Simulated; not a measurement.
# Ca2BPb: one candidate of a structure search, part 2 of 4

Aim: relax a trial structure of Ca2BPb and see where it ends.

DFT PBE, scalar-relativistic, plane waves, PAW. Earlier steps stand in the parts before.

## Step 3: A loose first relaxation

The input, input.yaml:

```yaml
crystal:
  lattice:
    - [3.75440314, 0.0, 0.0]
    - [0.0, 3.75440314, 0.0]
    - [0.0, 0.0, 5.87898002]
  atoms:
    - { symbol: Ca, position: [0.0, 0.0, 0.27153053] }
    - { symbol: Ca, position: [0.0, 0.0, 0.72846947] }
    - { symbol: B, position: [0.0, 0.0, 0.0] }
    - { symbol: Pb, position: [0.5, 0.5, 0.5] }
basis:
  ecutwfc: 420
kpoints:
  mp_grid: { grid: [4, 4, 4] }
hamiltonian:
  xc: pbe
scf:
  occupations: { method: gaussian, width: 0.1 }
  lower_state_search: "off"
output:
  forces: true
  stress: true
  eigenvalues: true
relax:
  adjacent_minimum: "off"
  f_tol: 0.04
  max_steps: 70
  cell: { stress_tol: 0.4 }
```

Launch:

```console
$ dft run input.yaml --threads 1 --pin off --max-ram 2048MiB --backend cpu --events-out ev --progress --plain --runs-dir out
```

Standard output:

```text
Warning: RAYON_NUM_THREADS=1 ignored (pool sized by the plan → 1); use --threads N
Engine: dft, aarch64-unknown-linux-gnu
Pseudopotentials: kind: paw
Pseudopotential: Ca, paw, valence charge 10, recommended cutoff 420 eV (normal), Ca.paw
Pseudopotential: B, paw, valence charge 3, recommended cutoff 420 eV (normal), B.paw
Pseudopotential: Pb, paw, valence charge 14, recommended cutoff 420 eV (normal), Pb.paw
Functional definition: PBE
  parameter kappa = 0.804
  parameter beta = 0.06672455060314922
  exchange = pbe_x(kappa = kappa, mu = beta*pi^2/3)
  correlation = pbe_c(beta = beta)
Crystal: 4 atoms, lattice volume = 82.867 Å³
Basis set: ecut = 420 eV, 1611 PW (Γ), exchange–correlation on 54×54×80 points (8 copies of the dense FFT grid, shifted against one another)
Bands: 23, of which v1, the nominal top of the filled ones, is band 19 counted from 1 (18 counted from 0)
Symmetry: 16 space group operations
Space group: P4/mmm (ITA 123), of the structure as read, at distance tolerance 4.4e-5 Å
k-points: 18 of 64
Non-local potential: Ca, projectors of the file, l = 0: 3, l = 1: 2, l = 2: 2
Non-local potential: B, projectors of the file, l = 0: 2, l = 1: 2, l = 2: 1
Non-local potential: Pb, projectors of the file, l = 0: 2, l = 1: 2, l = 2: 2, l = 3: 2
PAW form: soft (Blöchl's): semilocal exchange-correlation on the pseudo side does not see the compensation charge
PAW one-centre angular grid: Ca, 110 points (default); XC on 64 Gauss nodes
PAW one-centre angular grid: B, 110 points (default); XC on 64 Gauss nodes
PAW one-centre angular grid: Pb, 590 points (default); XC on 64 Gauss nodes
Initial density: superposition of atomic densities (neutral atoms: chi_scale 0, normalization atom), corrected by the library's trained network
Initial wavefunctions: pseudopotential atomic-orbital guess
Functional: x = pbe(κ = 0.804, μ = 0.2195149727645171), c = pbe(β = 0.06672455060314922)
SCF iter   1: F=—  HF=-15682.504465 eV  |F-HF|=—  |Δ(HF+E_count)|=         —  Δρ=2.49e-2  dr2=6.77e-1  ethr=1.77e-3  ⟨swp⟩=9.0  Hψ=2481  notcnv=0
preconditioner: auto → Kerker (q_TF=auto, 2.385 Å⁻¹)  [metal: Δε(μ)=0.020 eV  Ē_g=16.058 eV  σ=0.100 eV  W_gap=0.11  n_scr=20 (ndim 8)  ℏωp=23.4 eV  f_vac=0.000  D(μ)=5.83/eV (n_scr^D=58)]
SCF iter   2: F=—  HF=-15682.395300 eV  |F-HF|=—  |Δ(HF+E_count)|=   1.09e-1  Δρ=1.45e-2  dr2=1.73e-1  ethr=1.77e-3  ⟨swp⟩=2.3  Hψ=632  notcnv=0  defer=6
SCF iter   3: F=—  HF=-15682.361823 eV  |F-HF|=—  |Δ(HF+E_count)|=   3.35e-2  Δρ=3.87e-3  dr2=2.02e-2  ethr=4.68e-4  ⟨swp⟩=2.4  Hψ=568  notcnv=0  defer=6
SCF iter   4: F=—  HF=-15682.361364 eV  |F-HF|=—  |Δ(HF+E_count)|=   4.59e-4  Δρ=9.30e-4  dr2=1.37e-3  ethr=5.47e-5  ⟨swp⟩=2.0  Hψ=483  notcnv=0  defer=6
SCF iter   5: F=—  HF=-15682.361622 eV  |F-HF|=—  |Δ(HF+E_count)|=   2.58e-4  Δρ=3.86e-4  dr2=2.86e-4  ethr=3.71e-6  ⟨swp⟩=2.2  Hψ=501  notcnv=0  defer=6
SCF iter   6: F=—  HF=-15682.361707 eV  |F-HF|=—  |Δ(HF+E_count)|=   8.51e-5  Δρ=1.59e-4  dr2=4.64e-5  ethr=7.74e-7  ⟨swp⟩=2.0  Hψ=496  notcnv=0  defer=6
SCF iter   7: F=—  HF=-15682.361665 eV  |F-HF|=—  |Δ(HF+E_count)|=   4.14e-5  Δρ=5.21e-5  dr2=6.27e-6  ethr=1.25e-7  ⟨swp⟩=2.0  Hψ=491  notcnv=0  defer=6
SCF iter   8: F=—  HF=-15682.361666 eV  |F-HF|=—  |Δ(HF+E_count)|=   3.02e-7  Δρ=1.17e-5  dr2=1.83e-7  ethr=1.70e-8  ⟨swp⟩=1.9  Hψ=456  notcnv=0  defer=6
SCF iter   9: F=-15682.361666 eV  HF=-15682.361666 eV  |F-HF|=1.68e-9  |Δ(HF+E_count)|=   3.44e-8  Δρ=3.18e-6  dr2=8.45e-9  ethr=2.70e-10  ⟨swp⟩=9.0  Hψ=2101  notcnv=0
SCF 1 converged in 9 iterations: F = -15682.361666 eV  dr2 = 8.45e-9
relax step   1: F+E_penalty+E_count = -15682.36166557 eV  Δ(F+E_penalty+E_count) = +0.000e0 eV  max|allowed force component| = 1.107e1 eV/Å  Δτ_max = 0.0000 Å  P = +42.873 GPa  Ω = 82.867 Å³  (9 SCF iters, dr2 threshold 1.00e-7 eV, accepted)
Crystal: 4 atoms, lattice volume = 91.001 Å³
Basis set: ecut = 420 eV, 1781 PW (Γ), exchange–correlation on 54×54×80 points (8 copies of the dense FFT grid, shifted against one another)
Initial density: handed on by an earlier stage of this run
Initial wavefunctions: those handed on with the density
SCF iter   1: F=—  HF=-15686.378375 eV  |F-HF|=—  |Δ(HF+E_count)|=         —  Δρ=3.81e-2  dr2=4.76e0  ethr=3.10e-3  ⟨swp⟩=8.3  Hψ=2219  notcnv=0
preconditioner: auto → LDOS  [metal: Δε(μ)=0.001 eV  Ē_g=16.137 eV  σ=0.100 eV  W_gap=0.01  n_scr=20 (ndim 8)  ℏωp=22.4 eV  f_vac=0.023  D(μ)=7.84/eV (n_scr^D=106)  β→1.0]
SCF iter   2: F=—  HF=-15685.751774 eV  |F-HF|=—  |Δ(HF+E_count)|=   6.27e-1  Δρ=2.04e-2  dr2=1.19e0  ethr=3.10e-3  ⟨swp⟩=2.7  Hψ=731  notcnv=0  defer=8
SCF iter   3: F=—  HF=-15685.653049 eV  |F-HF|=—  |Δ(HF+E_count)|=   9.87e-2  Δρ=1.08e-2  dr2=2.65e-1  ethr=3.10e-3  ⟨swp⟩=2.0  Hψ=470  notcnv=0  defer=8
SCF iter   4: F=—  HF=-15685.629385 eV  |F-HF|=—  |Δ(HF+E_count)|=   2.37e-2  Δρ=6.09e-3  dr2=4.54e-2  ethr=7.17e-4  ⟨swp⟩=3.1  Hψ=857  notcnv=0  defer=6
SCF iter   5: F=—  HF=-15685.619831 eV  |F-HF|=—  |Δ(HF+E_count)|=   9.55e-3  Δρ=2.79e-3  dr2=1.46e-2  ethr=1.23e-4  ⟨swp⟩=2.0  Hψ=792  notcnv=0  defer=6
SCF iter   6: F=—  HF=-15685.616896 eV  |F-HF|=—  |Δ(HF+E_count)|=   2.94e-3  Δρ=6.33e-4  dr2=4.11e-4  ethr=3.95e-5  ⟨swp⟩=2.1  Hψ=694  notcnv=0  defer=6
SCF iter   7: F=—  HF=-15685.616943 eV  |F-HF|=—  |Δ(HF+E_count)|=   4.77e-5  Δρ=1.70e-4  dr2=4.41e-5  ethr=1.11e-6  ⟨swp⟩=2.0  Hψ=700  notcnv=0  defer=6
SCF iter   8: F=—  HF=-15685.616889 eV  |F-HF|=—  |Δ(HF+E_count)|=   5.43e-5  Δρ=5.46e-5  dr2=2.68e-6  ethr=1.19e-7  ⟨swp⟩=2.0  Hψ=600  notcnv=0  defer=6
SCF iter   9: F=-15685.616889 eV  HF=-15685.616889 eV  |F-HF|=4.78e-8  |Δ(HF+E_count)|=   9.16e-8  Δρ=1.51e-5  dr2=2.92e-7  ethr=1.08e-9  ⟨swp⟩=8.4  Hψ=2007  notcnv=0
SCF 2 converged in 9 iterations: F = -15685.616889 eV  dr2 = 2.92e-7
relax step   2: F+E_penalty+E_count = -15685.61688915 eV  Δ(F+E_penalty+E_count) = -3.255e0 eV  max|allowed force component| = 7.238e0 eV/Å  Δτ_max = 0.0435 Å  P = +29.741 GPa  Ω = 91.001 Å³  energy of the carried Pulay correction = -1.900e-3 eV  (9 SCF iters, dr2 threshold 4.00e-7 eV, accepted)
Crystal: 4 atoms, lattice volume = 97.439 Å³
Basis set: ecut = 420 eV, 1909 PW (Γ), exchange–correlation on 54×54×80 points (8 copies of the dense FFT grid, shifted against one another)
SCF iter   1: F=—  HF=-15689.106855 eV  |F-HF|=—  |Δ(HF+E_count)|=         —  Δρ=3.93e-2  dr2=6.41e0  ethr=3.10e-3  ⟨swp⟩=8.3  Hψ=2300  notcnv=0
preconditioner: auto → LDOS  [metal: Δε(μ)=0.071 eV  Ē_g=5.001 eV  σ=0.100 eV  W_gap=0.37  n_scr=20 (ndim 8)  ℏωp=12.5 eV  f_vac=0.031  D(μ)=7.46/eV (n_scr^D=82)  β→1.0]
SCF iter   2: F=—  HF=-15688.379898 eV  |F-HF|=—  |Δ(HF+E_count)|=   7.27e-1  Δρ=2.42e-2  dr2=1.79e0  ethr=3.10e-3  ⟨swp⟩=2.4  Hψ=700  notcnv=0  defer=2
SCF iter   3: F=—  HF=-15688.235532 eV  |F-HF|=—  |Δ(HF+E_count)|=   1.44e-1  Δρ=1.18e-2  dr2=3.45e-1  ethr=3.10e-3  ⟨swp⟩=2.0  Hψ=518  notcnv=0  defer=2
SCF iter   4: F=—  HF=-15688.206365 eV  |F-HF|=—  |Δ(HF+E_count)|=   2.92e-2  Δρ=7.47e-3  dr2=5.75e-2  ethr=9.33e-4  ⟨swp⟩=2.4  Hψ=901  notcnv=0  defer=4
SCF iter   5: F=—  HF=-15688.198314 eV  |F-HF|=—  |Δ(HF+E_count)|=   8.05e-3  Δρ=3.33e-3  dr2=2.02e-2  ethr=1.55e-4  ⟨swp⟩=2.0  Hψ=791  notcnv=0  defer=4
SCF iter   6: F=—  HF=-15688.195069 eV  |F-HF|=—  |Δ(HF+E_count)|=   3.25e-3  Δρ=6.11e-4  dr2=2.57e-4  ethr=5.45e-5  ⟨swp⟩=2.1  Hψ=706  notcnv=0  defer=4
SCF iter   7: F=—  HF=-15688.195266 eV  |F-HF|=—  |Δ(HF+E_count)|=   1.97e-4  Δρ=2.36e-4  dr2=4.63e-5  ethr=6.93e-7  ⟨swp⟩=2.1  Hψ=659  notcnv=0  defer=4
SCF iter   8: F=—  HF=-15688.195285 eV  |F-HF|=—  |Δ(HF+E_count)|=   1.86e-5  Δρ=9.58e-5  dr2=8.56e-6  ethr=1.25e-7  ⟨swp⟩=2.0  Hψ=708  notcnv=0  defer=4
SCF iter   9: F=—  HF=-15688.195287 eV  |F-HF|=—  |Δ(HF+E_count)|=   2.84e-6  Δρ=3.88e-5  dr2=8.90e-7  ethr=2.31e-8  ⟨swp⟩=2.0  Hψ=592  notcnv=0  defer=4
SCF iter  10: F=-15688.195289 eV  HF=-15688.195289 eV  |F-HF|=6.91e-8  |Δ(HF+E_count)|=   1.37e-6  Δρ=9.62e-6  dr2=5.18e-8  ethr=1.08e-9  ⟨swp⟩=8.1  Hψ=1986  notcnv=0
SCF 3 converged in 10 iterations: F = -15688.195289 eV  dr2 = 5.18e-8
relax step   3: F+E_penalty+E_count = -15688.19528886 eV  Δ(F+E_penalty+E_count) = -2.578e0 eV  max|allowed force component| = 2.789e0 eV/Å  Δτ_max = 0.0969 Å  P = +20.585 GPa  Ω = 97.439 Å³  energy of the carried Pulay correction = -3.283e-3 eV  (10 SCF iters, dr2 threshold 4.00e-7 eV, accepted)
[... from here on, the SCF cycles and remarks between the steps are left out ...]
relax step   4: F+E_penalty+E_count = -15689.52865230 eV  Δ(F+E_penalty+E_count) = -1.333e0 eV  max|allowed force component| = 1.386e0 eV/Å  Δτ_max = 0.0365 Å  P = +14.971 GPa  Ω = 104.090 Å³  energy of the carried Pulay correction = -4.613e-3 eV  (9 SCF iters, dr2 threshold 4.00e-7 eV, accepted)
relax step   5: F+E_penalty+E_count = -15690.49223486 eV  Δ(F+E_penalty+E_count) = -9.636e-1 eV  max|allowed force component| = 7.388e-1 eV/Å  Δτ_max = 0.0271 Å  P = +11.357 GPa  Ω = 110.676 Å³  energy of the carried Pulay correction = -5.841e-3 eV  (9 SCF iters, dr2 threshold 4.00e-7 eV, accepted)
relax step   6: F+E_penalty+E_count = -15691.18788805 eV  Δ(F+E_penalty+E_count) = -6.957e-1 eV  max|allowed force component| = 9.887e-2 eV/Å  Δτ_max = 0.0226 Å  P = +7.852 GPa  Ω = 116.983 Å³  energy of the carried Pulay correction = -6.943e-3 eV  (9 SCF iters, dr2 threshold 4.00e-7 eV, accepted)
relax step   7: F+E_penalty+E_count = -15691.62332943 eV  Δ(F+E_penalty+E_count) = -4.354e-1 eV  max|allowed force component| = 1.126e-1 eV/Å  Δτ_max = 0.0035 Å  P = +4.456 GPa  Ω = 123.123 Å³  energy of the carried Pulay correction = -7.953e-3 eV  (8 SCF iters, dr2 threshold 4.00e-7 eV, accepted)
relax step   8: F+E_penalty+E_count = -15691.84859365 eV  Δ(F+E_penalty+E_count) = -2.253e-1 eV  max|allowed force component| = 7.059e-3 eV/Å  Δτ_max = 0.0214 Å  P = +1.371 GPa  Ω = 128.219 Å³  energy of the carried Pulay correction = -8.748e-3 eV  (9 SCF iters, dr2 threshold 4.00e-7 eV, accepted)
relax step   9: F+E_penalty+E_count = -15691.88723007 eV  Δ(F+E_penalty+E_count) = -3.864e-2 eV  max|allowed force component| = 7.349e-2 eV/Å  Δτ_max = 0.0175 Å  P = -0.326 GPa  Ω = 129.550 Å³  energy of the carried Pulay correction = -8.949e-3 eV  (9 SCF iters, dr2 threshold 4.00e-7 eV, accepted)
relax step  10: F+E_penalty+E_count = -15691.88862079 eV  Δ(F+E_penalty+E_count) = -1.391e-3 eV  max|allowed force component| = 2.929e-2 eV/Å  Δτ_max = 0.0026 Å  P = -0.119 GPa  Ω = 128.931 Å³  energy of the carried Pulay correction = -8.856e-3 eV  (7 SCF iters, dr2 threshold 3.38e-7 eV, accepted)
relax step  11: F+E_penalty+E_count = -15692.34910893 eV  Δ(F+E_penalty+E_count) = -4.605e-1 eV  max|allowed force component| = 1.297e-2 eV/Å  Δτ_max = 0.0000 Å  P = +3.642 GPa  Ω = 128.931 Å³  stress off target by 9.29e0 GPa  SCF on the basis re-selected at this cell (its energy is not comparable with the rows above)  (10 SCF iters)
relax step  12: F+E_penalty+E_count = -15692.54201428 eV  Δ(F+E_penalty+E_count) = -1.929e-1 eV  max|allowed force component| = 6.022e-2 eV/Å  Δτ_max = 0.0250 Å  P = +3.249 GPa  Ω = 127.523 Å³  energy of the carried Pulay correction = +1.156e-4 eV  (9 SCF iters, dr2 threshold 4.00e-7 eV, accepted)
relax step  13: F+E_penalty+E_count = -15692.69558376 eV  Δ(F+E_penalty+E_count) = -1.536e-1 eV  max|allowed force component| = 1.748e-2 eV/Å  Δτ_max = 0.0072 Å  P = +1.587 GPa  Ω = 132.525 Å³  energy of the carried Pulay correction = -5.397e-4 eV  (7 SCF iters, dr2 threshold 4.00e-7 eV, accepted)
relax step  14: F+E_penalty+E_count = -15692.76594282 eV  Δ(F+E_penalty+E_count) = -7.036e-2 eV  max|allowed force component| = 4.940e-2 eV/Å  Δτ_max = 0.0108 Å  P = +0.365 GPa  Ω = 136.118 Å³  energy of the carried Pulay correction = -1.092e-3 eV  (9 SCF iters, dr2 threshold 4.00e-7 eV, accepted)
relax step  15: F+E_penalty+E_count = -15692.79717298 eV  Δ(F+E_penalty+E_count) = -3.123e-2 eV  max|allowed force component| = 4.668e-2 eV/Å  Δτ_max = 0.0327 Å  P = -0.211 GPa  Ω = 135.354 Å³  energy of the carried Pulay correction = -1.024e-3 eV  (10 SCF iters, dr2 threshold 4.00e-7 eV, accepted)
relax step  16: F+E_penalty+E_count = -15692.80079142 eV  Δ(F+E_penalty+E_count) = -3.618e-3 eV  max|allowed force component| = 2.099e-2 eV/Å  Δτ_max = 0.0174 Å  P = -0.142 GPa  Ω = 133.524 Å³  energy of the carried Pulay correction = -7.756e-4 eV  (10 SCF iters, dr2 threshold 1.36e-7 eV, accepted)
Basis set: ecut = 420 eV, 2599 PW (Γ), exchange–correlation on 54×54×128 points (8 copies of the dense FFT grid, shifted against one another)
iter 1 solved again at ethr=3.18e-7 eV; its pass at ethr=3.10e-3 eV (dr2=1.18e-4 eV) is discarded
SCF iter   1: F=—  HF=-15692.806759 eV  |F-HF|=—  |Δ(HF+E_count)|=         —  Δρ=2.43e-4  dr2=9.88e-5  ethr=3.18e-7  ⟨swp⟩=3.9  Hψ=3435  notcnv=0
preconditioner: auto → LDOS  [metal: Δε(μ)=0.009 eV  Ē_g=4.476 eV  σ=0.100 eV  W_gap=0.05  n_scr=26 (ndim 8)  ℏωp=10.7 eV  f_vac=0.025  D(μ)=8.66/eV (n_scr^D=86)  β→1.0]
SCF iter   2: F=—  HF=-15692.806843 eV  |F-HF|=—  |Δ(HF+E_count)|=   8.40e-5  Δρ=5.09e-5  dr2=1.31e-5  ethr=2.67e-7  ⟨swp⟩=2.0  Hψ=488  notcnv=0
SCF iter   3: F=—  HF=-15692.806843 eV  |F-HF|=—  |Δ(HF+E_count)|=   7.49e-8  Δρ=3.25e-5  dr2=2.11e-6  ethr=3.54e-8  ⟨swp⟩=2.4  Hψ=712  notcnv=0
SCF iter   4: F=—  HF=-15692.806844 eV  |F-HF|=—  |Δ(HF+E_count)|=   1.41e-6  Δρ=1.49e-5  dr2=5.89e-7  ethr=5.71e-9  ⟨swp⟩=2.8  Hψ=812  notcnv=0
SCF iter   5: F=—  HF=-15692.806844 eV  |F-HF|=—  |Δ(HF+E_count)|=   2.72e-8  Δρ=7.76e-6  dr2=1.89e-7  ethr=1.59e-9  ⟨swp⟩=2.0  Hψ=714  notcnv=0
SCF iter   6: F=—  HF=-15692.806844 eV  |F-HF|=—  |Δ(HF+E_count)|=  9.64e-10  Δρ=2.84e-6  dr2=2.90e-8  ethr=5.12e-10  ⟨swp⟩=2.0  Hψ=498  notcnv=0
SCF iter   7: F=—  HF=-15692.806844 eV  |F-HF|=—  |Δ(HF+E_count)|=  4.87e-10  Δρ=1.40e-6  dr2=3.08e-9  ethr=7.84e-11  ⟨swp⟩=2.2  Hψ=703  notcnv=0
SCF iter   8: F=-15692.806844 eV  HF=-15692.806844 eV  |F-HF|=3.27e-11  |Δ(HF+E_count)|=  1.82e-10  Δρ=3.36e-7  dr2=2.09e-10  ethr=6.92e-12  ⟨swp⟩=4.4  Hψ=1279  notcnv=0
SCF 17 converged in 8 iterations: F = -15692.806844 eV  dr2 = 2.09e-10
relax step  17: F+E_penalty+E_count = -15692.80684415 eV  Δ(F+E_penalty+E_count) = -6.053e-3 eV  max|allowed force component| = 1.970e-2 eV/Å  Δτ_max = 0.0000 Å  P = -0.083 GPa  Ω = 133.524 Å³  stress off target by 1.05e-1 GPa  SCF on the basis re-selected at this cell (its energy is not comparable with the rows above)  (8 SCF iters)
basis re-selected at this cell: Δ(F+E_penalty+E_count) = -6.053e-3 eV, ΔP = +0.059 GPa vs the last step (what re-selecting the basis moved, of the pressure what is left beyond the Pulay correction that the steps carried, after the strain that the cell walked since its last selection, with what the two solves' SCF thresholds leave and, on support functions, any second-order correction that the steps lacked; it is no measure of the basis error at this ecutwfc). The dense FFT grid was sized anew with the basis: this SCF ran on 27×27×64 points, the steps before it on 27×27×60, so part of this shift can come from that change (see relax.cell in the input reference). This SCF's stress stands 1.05e-1 GPa from its target on what of the cell is left free (relax.cell.stress_tol is 4.00e-1 GPa) and its largest allowed force component is 1.97e-2 eV/Å (relax.f_tol is 4.00e-2 eV/Å): within both
SCF converged after 8 iterations
Free energy (F): -15692.806844 eV
Harris-Foulkes:  -15692.806844 eV  (|F-HF|=3.27e-11)
Internal energy: -15692.763440 eV  (E = F + TS)
E sigma→0 (E₀):  -15692.785142 eV
Entropy (-TS):   -0.043404 eV (-10.851 meV/atom)
Fermi energy:    5.199916 eV
--- Per-component energies (eV) ---
  E_band       = -434.849227
  E_kinetic    = 882.038114
  E_local      = -3964.893967  (includes V_loc(G=0)·N_el)
  E_nonlocal   = 491.857492
  E_hartree    = 1566.484399
  E_xc         = -521.208354
  E_vxc        = -505.069949  (∫ρ·V_xc dr)
  E_paw        = -12203.714288  (= ΣΔE_a)
  E_vpaw       = -471.749651  (= ΣTr[D̂ρ^β])
  E_aug_tail   = 0.000036  (compensation charges beyond the density's cutoff)
  E_ewald      = -1943.326873
  E_smearing   = -0.043404  (= −TS)
  E_closure    = -0.000000  (closes the sum)
  Σ components = -15692.806844   (vs F -15692.806844, Δ=0.00e0)
--- Forces (eV/Å), atoms counted from 1 ---
  atom   1  Ca     0.00000000    -0.00000000    -0.01969510
  atom   2  Ca    -0.00000000     0.00000000     0.01969510
  atom   3  B     -0.00000000    -0.00000000     0.00000000
  atom   4  Pb    -0.00000000    -0.00000000     0.00000000
  max |Σ_I F_I| component: 6.94e-18 eV/Å
--- Stress (GPa, compression-positive) ---
       -0.072246       0.000000       0.000000
        0.000000      -0.072246       0.000000
        0.000000       0.000000      -0.105085
  P = ⅓ Tr σ = -0.0832 GPa (-0.832 kbar)
--- Band table (eV; the first three rows and the last of 18) ---
  k-point 0: bands = ["-36.0800", "-36.0778", "-17.0882", "-17.0882", "-17.0866", "-17.0866", "-17.0567", "-17.0126", "-11.0307", "-10.9228", "-10.8995", "-10.8910", "-10.8910", "-3.8415", "-0.4767", "2.2762", "4.8195", "5.6737", "6.8166", "6.8166", "6.8227", "7.0413", "7.5699"]
  k-point 1: bands = ["-36.0800", "-36.0778", "-17.0881", "-17.0881", "-17.0866", "-17.0866", "-17.0559", "-17.0134", "-11.0307", "-10.9228", "-10.8995", "-10.8910", "-10.8910", "-3.8384", "-0.5097", "2.4423", "4.4211", "5.9088", "6.8332", "6.8948", "6.8948", "7.0288", "7.4082"]
  k-point 2: bands = ["-36.0800", "-36.0778", "-17.0880", "-17.0880", "-17.0867", "-17.0867", "-17.0552", "-17.0142", "-11.0307", "-10.9228", "-10.8995", "-10.8910", "-10.8910", "-3.8353", "-0.5414", "2.6521", "4.0647", "6.0591", "6.8451", "7.0148", "7.0865", "7.0865", "7.1457"]
  k-point 17: bands = ["-36.0654", "-36.0634", "-17.1827", "-17.1827", "-17.1815", "-17.1815", "-17.0292", "-16.9923", "-11.0092", "-10.9316", "-10.9316", "-10.8215", "-10.8200", "-1.6535", "0.8463", "3.3725", "3.3725", "4.5287", "5.1281", "5.1281", "5.2266", "7.5840", "7.8217"]
--- Relaxed structure (15 steps of the walk, 15 accepted, 2 SCFs on fresh bases) ---
  F+E_penalty+E_count = -15692.80684415 eV   max|allowed force component| = 1.970e-2 eV/Å   (the final SCF, on the basis selected at the relaxed cell)
  cell:  # Å, volume = 133.5239 Å³
    - [3.7845602035218993, 4.9185417234190434e-33, -6.321770277410583e-33]
    - [4.420986396287085e-33, 3.7845602035218993, 5.29689108675897e-33]
    - [-1.4184351468186996e-32, 9.33316766028218e-33, 9.32240738263142]
  atoms:
    - { symbol: Ca, position: [-3.692801172643725e-33, -7.809904795389432e-35, 0.2874608343815046] }
    - { symbol: Ca, position: [-2.9553989622861024e-33, -7.809904795389449e-35, 0.7125391656184957] }
    - { symbol: B, position: [6.260678592952845e-33, -1.367610012277944e-35, 2.950721843032913e-19] }
    - { symbol: Pb, position: [0.5, 0.5, 0.5] }
```

It took 63 s on 1 thread of Arm Neoverse V2, shared host; peak memory 0.4 GiB.

Relaxation path:

```csv
step,energy from step 1 (eV/cell),largest force component (eV/Å),pressure (GPa),volume (Å³)
1,0.0000,11.0717,42.87,82.87
2,-3.2552,7.2378,29.74,91.00
3,-5.8336,2.7894,20.58,97.44
4,-7.1670,1.3861,14.97,104.09
5,-8.1306,0.7388,11.36,110.68
6,-8.8262,0.0989,7.85,116.98
7,-9.2617,0.1126,4.46,123.12
8,-9.4869,0.0071,1.37,128.22
9,-9.5256,0.0735,-0.33,129.55
10,-9.5270,0.0293,-0.12,128.93
11,-9.9874,0.0130,3.64,128.93
12,-10.1803,0.0602,3.25,127.52
13,-10.3339,0.0175,1.59,132.53
14,-10.4043,0.0494,0.37,136.12
15,-10.4355,0.0467,-0.21,135.35
16,-10.4391,0.0210,-0.14,133.52
17,-10.4452,0.0197,-0.08,133.52
```

Step 1 is the start. Steps 11, 17 each repeat the geometry before them on a plane-wave basis chosen anew, so the energy can jump there without any move.

|  | before | after | change |
| --- | --- | --- | --- |
| a (Å) | 3.754 | 3.785 | +0.8 % |
| b (Å) | 3.754 | 3.785 | +0.8 % |
| c (Å) | 5.879 | 9.322 | +58.6 % |
| volume (Å³/atom) | 20.72 | 33.38 | +61.1 % |
| shortest distance (Å) | 1.596 | 2.680 | +67.9 % |
| space group (0.01 Å) | P4/mmm | P4/mmm | same |

Forces and stress were held to the start's 16 operations: a distortion of lower symmetry was not tested.

(Continued in part 3 of 4.)
